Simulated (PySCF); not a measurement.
# C2N2O2Os (Os(O)2(CN)22+): the cost of one run

Method: BP86, Os def2-SVP with ECP60, O def2-SVP, C def2-SVP, N def2-SVP; scalar-relativistic core potentials, no spin–orbit coupling; program: PySCF 2.14.0.

3 further runs of the same task are left out: 2 for a known fault of the program, 1 that didn't finish.

### 1 Where the work starts

7 atoms, charge 2, spin multiplicity 1.

Bond lengths: Os1–O2 1.465 Å, Os1–O3 1.465 Å, Os1–C4 1.995 Å, Os1–C6 1.995 Å, C4–N5 1.170 Å, C6–N7 1.170 Å. Angles: O2–Os1–O3 109.5°, O2–Os1–C4 109.5°, O2–Os1–C6 109.5°, O3–Os1–C4 109.5°, O3–Os1–C6 109.5°, C4–Os1–C6 109.5°, Os1–C4–N5 180.0°, Os1–C6–N7 180.0°.

Coordinates:

```xyz
7
C2N2O2Os
Os    0.0000    0.0000    0.0000
O     0.8459    0.8459    0.8459
O    -0.8459   -0.8459    0.8459
C     1.1518   -1.1518   -1.1518
N     1.8273   -1.8273   -1.8273
C    -1.1518    1.1518   -1.1518
N    -1.8273    1.8273   -1.8273
```

Formal oxidation states: Os +8.

### 2 SCF at the start, singlet

File run.py (the lines that set the calculation):

```python
mol = gto.M(atom='''
Os     0.00000     0.00000     0.00000
O      0.84590     0.84590     0.84590
O     -0.84590    -0.84590     0.84590
C      1.15180    -1.15180    -1.15180
N      1.82730    -1.82730    -1.82730
C     -1.15180     1.15180    -1.15180
N     -1.82730     1.82730    -1.82730''',
    basis={'Os': 'def2-SVP', 'O': 'def2-SVP', 'C': 'def2-SVP', 'N': 'def2-SVP'},
    ecp={'Os': 'def2-SVP'},
    charge=2, spin=0)
mf = dft.RKS(mol, xc='B88,P86')
mf.grids.atom_grid = (50, 194)
mf = mf.density_fit()  # fitting sets: Os def2-universal-JKFIT, O def2-universal-JKFIT, C def2-universal-JKFIT, N def2-universal-JKFIT
mf.conv_tol = 1e-08; mf.max_cycle = 55
mf.kernel(dm0)  # dm0: free metal ions and neutral atoms
```

Run with:

```bash
> OMP_NUM_THREADS=2 python run.py
```

Q: Estimate wall time and peak memory on 2 threads of Arm Neoverse V2, shared host.

About 4.1 s, with a peak of 0.51 GiB.
